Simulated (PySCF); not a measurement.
# C5H4Cl2O2: a tour of settings, part 2 of 2

PySCF 2.14.0. Atoms count from 0. Earlier steps stand in the parts before.

## (4) Excited states and response: PBE0/pcseg-1

The job: settings as JSON, then the geometry in Å.

```
{"job": {"kind": "uv", "xc": "PBE0", "basis": "pcseg-1", "nstates": 6, "ntriplets": 0, "tda": false, "scf": {"damp": 0.1, "guess": "atom"}}, "charge": 0, "multiplicity": 1}
C      3.150060     1.630988    -0.513361
C      2.167421     0.949597    -0.608531
C      0.993934     0.135850    -0.795078
O      0.555296    -0.202853    -1.861835
O      0.457460    -0.199259     0.391492
C     -0.696849    -1.014721     0.355112
C     -1.921188    -0.247307    -0.135845
Cl    -2.213897     1.168113     0.899525
Cl    -3.325327    -1.327716    -0.097542
H      4.008238     2.229525    -0.415680
H     -0.849033    -1.359404     1.379625
H     -0.534266    -1.867947    -0.314995
H     -1.796238     0.105621    -1.161862
```

With the program's defaults for keys left out, this is: TDDFT PBE0/pcseg-1, vertical, gas phase, core orbitals frozen in the response.

The program printed, cut to the lines that bear on the results:

```text
damping 0.10 in the first 6 cycles
final grid: 123440 points
cycle   1  E = -1262.6816017273  dE =  2.421e+00  |g| = 1.006e+00  |ddm| = 4.706e+00
cycle   2  E = -1262.6686791630  dE =  1.292e-02  |g| = 1.106e+00  |ddm| = 2.022e+00
cycle   3  E = -1262.5206403600  dE =  1.480e-01  |g| = 1.429e+00  |ddm| = 2.100e+00
cycle   4  E = -1261.5410452730  dE =  9.796e-01  |g| = 2.504e+00  |ddm| = 3.825e+00
cycle   5  E = -1260.8663249834  dE =  6.747e-01  |g| = 3.120e+00  |ddm| = 4.853e+00
cycle   6  E = -1250.3447673647  dE =  1.052e+01  |g| = 4.868e+00  |ddm| = 6.796e+00
cycle   7  E = -1189.8938678608  dE =  6.045e+01  |g| = 1.409e+01  |ddm| = 8.155e+01
cycle   8  E = -1245.4623708348  dE = -5.557e+01  |g| = 6.316e+00  |ddm| = 7.282e+01
cycle   9  E = -1257.2252888112  dE = -1.176e+01  |g| = 3.946e+00  |ddm| = 1.819e+01
cycle  10  E = -1255.3668247127  dE =  1.858e+00  |g| = 3.427e+00  |ddm| = 1.128e+01
[... 4 cycles left out ...]
cycle  15  E = -1262.9088955852  dE = -2.836e-02  |g| = 1.119e-01  |ddm| = 3.575e-01
cycle  16  E = -1262.9111007045  dE = -2.205e-03  |g| = 4.645e-02  |ddm| = 1.251e-01
cycle  17  E = -1262.9116623844  dE = -5.617e-04  |g| = 1.848e-02  |ddm| = 6.068e-02
cycle  18  E = -1262.9117445858  dE = -8.220e-05  |g| = 1.079e-02  |ddm| = 2.874e-02
cycle  19  E = -1262.9117733846  dE = -2.880e-05  |g| = 3.735e-03  |ddm| = 1.758e-02
cycle  20  E = -1262.9117764585  dE = -3.074e-06  |g| = 1.402e-03  |ddm| = 5.438e-03
cycle  21  E = -1262.9117769380  dE = -4.795e-07  |g| = 2.473e-04  |ddm| = 1.882e-03
cycle  22  E = -1262.9117769510  dE = -1.299e-08  |g| = 7.867e-05  |ddm| = 3.029e-04
cycle  23  E = -1262.9117769523  dE = -1.266e-09  |g| = 3.797e-05  |ddm| = 1.145e-04
cycle  24  E = -1262.9117769527  dE = -3.779e-10  |g| = 6.799e-06  |ddm| = 4.567e-05
converged SCF energy = -1262.9117769527

Static polarisability (au): isotropic 76.460, principal 50.615 64.498 114.269

Singlet excitations
state   eV       nm        f      main configurations
  1   4.9522    250.4   0.00010   H->L 0.77, H-2->L 0.14
  2   5.7780    214.6   0.00049   H-5->L 0.48, H-6->L 0.20, H-4->L 0.17
  3   6.1493    201.6   0.10769   H-3->L 0.64, H->L+2 0.09
  4   6.2660    197.9   0.00869   H-1->L 0.43, H-2->L 0.18, H->L 0.16
  5   6.3537    195.1   0.00118   H-2->L 0.48, H-1->L 0.43
  6   6.9192    179.2   0.00653   H-4->L 0.77, H-5->L 0.14
```

It took 32 s on 1 thread of Arm Neoverse V2, shared host; peak memory 0.72 GiB.

The orbitals next to the gap, with their largest atomic shares:

```csv
orbital,eV,atoms
HOMO−3,-9.21,"C0 43 %, C1 41 %, O3 11 %"
HOMO−2,-9.02,"Cl7 36 %, Cl8 24 %, C0 10 %"
HOMO−1,-8.96,"Cl7 48 %, Cl8 34 %, O3 5 %"
HOMO,-8.71,"O3 31 %, C0 18 %, Cl7 14 %"
LUMO,-1.83,"C2 29 %, C0 29 %, O3 20 %"
LUMO+1,-0.13,"C6 40 %, Cl8 30 %, Cl7 22 %"
LUMO+2,0.15,"C0 33 %, C1 28 %, C6 9 %"
```

With each of the 6 states as a Gaussian band of 0.4 eV half-width at 1/e, the curve within the window shown has maxima at 202 nm (ε 4,700) L/(mol cm). Beyond the last state computed it falls off for lack of states. The curve at chosen wavelengths:

(nm, ε (L/mol/cm)): (172, 156), (177, 304), (181, 493), (186, 1106), (190, 2095), (195, 3666), (199, 4563), (204, 4582), (208, 3790), (213, 2421), (217, 1459), (222, 661), (226, 315), (231, 112), (235, 47), (240, 16), (244, 8), (249, 5), (253, 4), (258, 4), (262, 3), (267, 2), (271, 2), (276, 1), (280, 1), (285, 0)

Leading natural transition orbitals of singlet state 3: the hole lies on C0, C1 about 36 % each; Cl7 6 %; the particle on C0, C2 about 25 % each; O3 19 %; C1 14 %.

Leading natural transition orbitals of singlet state 1: the hole lies on O3 46 %; C0, C1 about 21 % each; the particle on C2 29 %; C0 22 %; O3 21 %.

Further results of this job:

```csv
property,computed
dipole moment (D),2.32
polarisability (Å³),11.33
HOMO–LUMO gap (eV),6.88
−ε(HOMO) (eV),8.71
```

## (5) J couplings: wB97X-D/ANO-RCC-VDZP

Settings changed since step 4:

```diff
@@ -1,2 +1,2 @@
-{"job": {"kind": "uv", "xc": "PBE0", "basis": "pcseg-1", "nstates": 6, "ntriplets": 0, "tda": false, "scf": {"damp": 0.1, "guess": "atom"}}, "charge": 0, "multiplicity": 1}
+{"job": {"kind": "j", "xc": "wB97X-D", "basis": "ANO-RCC-VDZP", "scf": {"aux": "cc-pvdz-ri", "max_cycle": 67}}, "charge": 0, "multiplicity": 1}
 C      3.150060     1.630988    -0.513361
```

Level: wB97X-D/ANO-RCC-VDZP indirect spin-spin coupling, non-relativistic, gas phase.

The program printed:

```text
final grid: 123440 points
cycle   1  E = -1262.7889295641  dE =  1.822e+00  |g| = 1.042e+00  |ddm| = 5.221e+00
cycle   2  E = -1262.6351702662  dE =  1.538e-01  |g| = 1.443e+00  |ddm| = 1.941e+00
cycle   3  E = -1263.0262525194  dE = -3.911e-01  |g| = 1.685e-01  |ddm| = 1.086e+00
cycle   4  E = -1263.0308583805  dE = -4.606e-03  |g| = 8.279e-02  |ddm| = 1.925e-01
cycle   5  E = -1263.0322043001  dE = -1.346e-03  |g| = 1.420e-02  |ddm| = 7.498e-02
cycle   6  E = -1263.0322592979  dE = -5.500e-05  |g| = 4.049e-03  |ddm| = 1.858e-02
cycle   7  E = -1263.0322656932  dE = -6.395e-06  |g| = 1.421e-03  |ddm| = 7.957e-03
cycle   8  E = -1263.0322663502  dE = -6.570e-07  |g| = 8.220e-04  |ddm| = 2.953e-03
cycle   9  E = -1263.0322665546  dE = -2.044e-07  |g| = 2.242e-04  |ddm| = 1.095e-03
cycle  10  E = -1263.0322665750  dE = -2.036e-08  |g| = 1.023e-04  |ddm| = 4.539e-04
cycle  11  E = -1263.0322665790  dE = -4.055e-09  |g| = 3.631e-05  |ddm| = 1.707e-04
cycle  12  E = -1263.0322665798  dE = -7.840e-10  |g| = 1.124e-05  |ddm| = 8.345e-05
converged SCF energy = -1263.0322665798

Indirect spin-spin couplings (Hz)
  i      j    bonds     total        FC       PSO       DSO        SD
  0 C    9 H    1    273.272   275.112    -2.265     0.425         -
  1 C    9 H    2     65.628    61.194     5.602    -1.168         -
  1 C   11 H    4     -0.936    -0.897     0.182    -0.222         -
  1 C   12 H    5      0.190     0.163     0.058    -0.032         -
  2 C    9 H    3      3.426     3.433     0.348    -0.355         -
  2 C   10 H    3     10.718    10.880     0.295    -0.457         -
  2 C   11 H    3      3.209     3.394    -0.358     0.173         -
  3 O    9 H    4      1.063     1.191    -0.314     0.186         -
  3 O   11 H    4     -0.643    -0.734     0.284    -0.192         -
  3 O   12 H    5     -0.514    -0.263     0.089    -0.341         -
  4 O    9 H    4      0.832     0.836    -0.133     0.129         -
  4 O   10 H    2    -15.301   -14.743    -0.486    -0.071         -
  4 O   11 H    2     -0.695    -0.147    -0.557     0.009         -
  4 O   12 H    3     -0.649    -0.546    -0.038    -0.066         -
  5 C    9 H    5     -0.230    -0.165     0.176    -0.241         -
  5 C   10 H    1    119.358   118.177    -0.036     1.217         -
  5 C   11 H    1    115.405   114.190    -0.031     1.245         -
  5 C   12 H    2     -2.033    -2.117    -0.091     0.175         -
  6 C    9 H    6     -0.185    -0.180     0.139    -0.144         -
  6 C   10 H    2     -6.437    -6.599    -0.041     0.203         -
  6 C   11 H    2      0.319     0.030     0.027     0.262         -
  6 C   12 H    1    153.687   152.434    -0.173     1.426         -
  9 H   10 H    6     -0.192    -0.016     0.616    -0.793         -
  9 H   11 H    6     -0.356    -0.133     0.682    -0.904         -
 10 H   11 H    2    -16.016   -16.064     1.576    -1.528         -
 10 H   12 H    3      9.795    10.287     1.831    -2.323         -
 11 H   12 H    3      3.254     2.657     0.036     0.560         -
```

It took 23 s on 1 thread of Arm Neoverse V2, shared host.

A normal end doesn't make this result sound: the fitting basis cc-pvdz-ri is not made for Coulomb and exchange fitting here. Its HOMO lies at -10.46 eV, against -8.11 eV in step 2 (B3LYP/def2-SVP), a different level, so the two don't compare directly.

## (6) Shielding tensors: mPW1PW91/SBKJC-VDZ

Settings changed since step 5:

```diff
@@ -1,2 +1,2 @@
-{"job": {"kind": "j", "xc": "wB97X-D", "basis": "ANO-RCC-VDZP", "scf": {"aux": "cc-pvdz-ri", "max_cycle": 67}}, "charge": 0, "multiplicity": 1}
+{"job": {"kind": "nmr", "xc": "mPW1PW91", "basis": "SBKJC-VDZ", "pop": true, "scf": {"diis": false, "max_cycle": 56}}, "charge": 0, "multiplicity": 1}
 C      3.150060     1.630988    -0.513361
```

Method: GIAO mPW1PW91/SBKJC-VDZ NMR shielding, non-relativistic, gas phase.

The program printed:

```text
final grid: 123440 points
cycle   1  E = -91.1038282361  dE = -3.572e+00  |g| = 2.130e+00  |ddm| = 1.108e+01
cycle   2  E = -90.3478302707  dE =  7.560e-01  |g| = 2.582e+00  |ddm| = 1.098e+01
cycle   3  E = -64.5411799436  dE =  2.581e+01  |g| = 6.945e+00  |ddm| = 7.245e+02
cycle   4  E = -30.3123765461  dE =  3.423e+01  |g| = 8.204e+00  |ddm| = 7.985e+02
cycle   5  E = 20.8402672980  dE =  5.115e+01  |g| = 6.431e+00  |ddm| = 1.116e+03
cycle   6  E = -4.3801676486  dE = -2.522e+01  |g| = 8.171e+00  |ddm| = 1.118e+03
cycle   7  E = 18.5763830912  dE =  2.296e+01  |g| = 6.192e+00  |ddm| = 1.138e+03
cycle   8  E = 2.3638201657  dE = -1.621e+01  |g| = 8.043e+00  |ddm| = 1.150e+03
cycle   9  E = 13.1801864824  dE =  1.082e+01  |g| = 6.139e+00  |ddm| = 6.835e+02
cycle  10  E = 7.4114076229  dE = -5.769e+00  |g| = 8.560e+00  |ddm| = 6.861e+02
[... 36 cycles left out ...]
cycle  47  E = 33.5249324208  dE = -1.142e+01  |g| = 6.813e+00  |ddm| = 1.799e+03
cycle  48  E = 44.9414120344  dE =  1.142e+01  |g| = 7.976e+00  |ddm| = 1.799e+03
cycle  49  E = 33.5249324208  dE = -1.142e+01  |g| = 6.813e+00  |ddm| = 1.799e+03
cycle  50  E = 44.9414120344  dE =  1.142e+01  |g| = 7.976e+00  |ddm| = 1.799e+03
cycle  51  E = 33.5249324208  dE = -1.142e+01  |g| = 6.813e+00  |ddm| = 1.799e+03
cycle  52  E = 44.9414120344  dE =  1.142e+01  |g| = 7.976e+00  |ddm| = 1.799e+03
cycle  53  E = 33.5249324208  dE = -1.142e+01  |g| = 6.813e+00  |ddm| = 1.799e+03
cycle  54  E = 44.9414120344  dE =  1.142e+01  |g| = 7.976e+00  |ddm| = 1.799e+03
cycle  55  E = 33.5249324208  dE = -1.142e+01  |g| = 6.813e+00  |ddm| = 1.799e+03
cycle  56  E = 44.9414120344  dE =  1.142e+01  |g| = 7.976e+00  |ddm| = 1.799e+03
SCF not converged, last energy = 44.9414120344
```

Run time: 14 s. Hardware: 1 thread of Arm Neoverse V2, shared host.

**What went wrong.** The SCF swings between two densities 11.42 Eh apart: plain iteration without DIIS overshoots. The remedy is to turn DIIS on. Numbers printed on the way are no properties of the molecule.

## (7) What came out

What follows sums up all 2 parts.

| quantity | value |
| --- | --- |
| largest coupling of the table (B3LYP/def2-SVP) | 1J(C,H) C0–H9, 348.5 Hz |
| 13C shifts against TMS (PBE0/cc-pVDZ) | 150.9, 82.3, 78.2, 73.5, 70.1 ppm |
| 1H shifts against TMS (PBE0/cc-pVDZ, means over atoms taken as alike) | 6.24, 4.31, 2.14 ppm |
| 17O shifts against H2O (PBE0/cc-pVDZ) | 428.9, 209.7 ppm |
| shieldings of Cl (PBE0/cc-pVDZ, a mean where the table joins atoms) | Cl7 753.9 ppm |
| surface potential, least and greatest | -1.17 V and 1.88 V |
| lowest singlet (PBE0/pcseg-1) | 4.95 eV (250 nm), f = 0.000 |
| brightest single state of those computed | state 3, 6.15 eV, f = 0.108 |
| property runs in this session | 5, of which 1 failed and 1 gave unsound results |

What this shows: Single values in the summary come from the first run of each kind that ended normally (B3LYP/def2-SVP; PBE0/cc-pVDZ; PBE0/pcseg-1), which need not be the best level. Of the pairs tabulated at B3LYP/def2-SVP, C0–H9 couples most strongly (348.5 Hz; Fermi contact 350.1 Hz). Couplings across rotatable bonds belong to this one conformer; where others are populated, the observed values are averages, and the simulated multiplets take (2 J gauche + J anti)/3 across rotating chain bonds. C6 stands next to heavy halogen, whose spin-orbit shielding this run leaves out, so the computed shift lies too far downfield, most of all for carbon beside Br or I. At PBE0/cc-pVDZ: The largest span, 659 ppm, is at O3, where the paramagnetic term is -488 ppm. By nearest atom (PBE0/cc-pVDZ), the HOMO sits on O3 36 %; C0, C1 about 14 % each and the LUMO on C0, C2 about 26 % each; O3 20 %. The lowest singlet, at 4.95 eV, is HOMO→LUMO 0.77, HOMO−2→LUMO 0.14 and is dark; of the 6 states computed, the strongest absorption comes from state 3 at 6.15 eV. Couplings from bases without tight functions are rough.
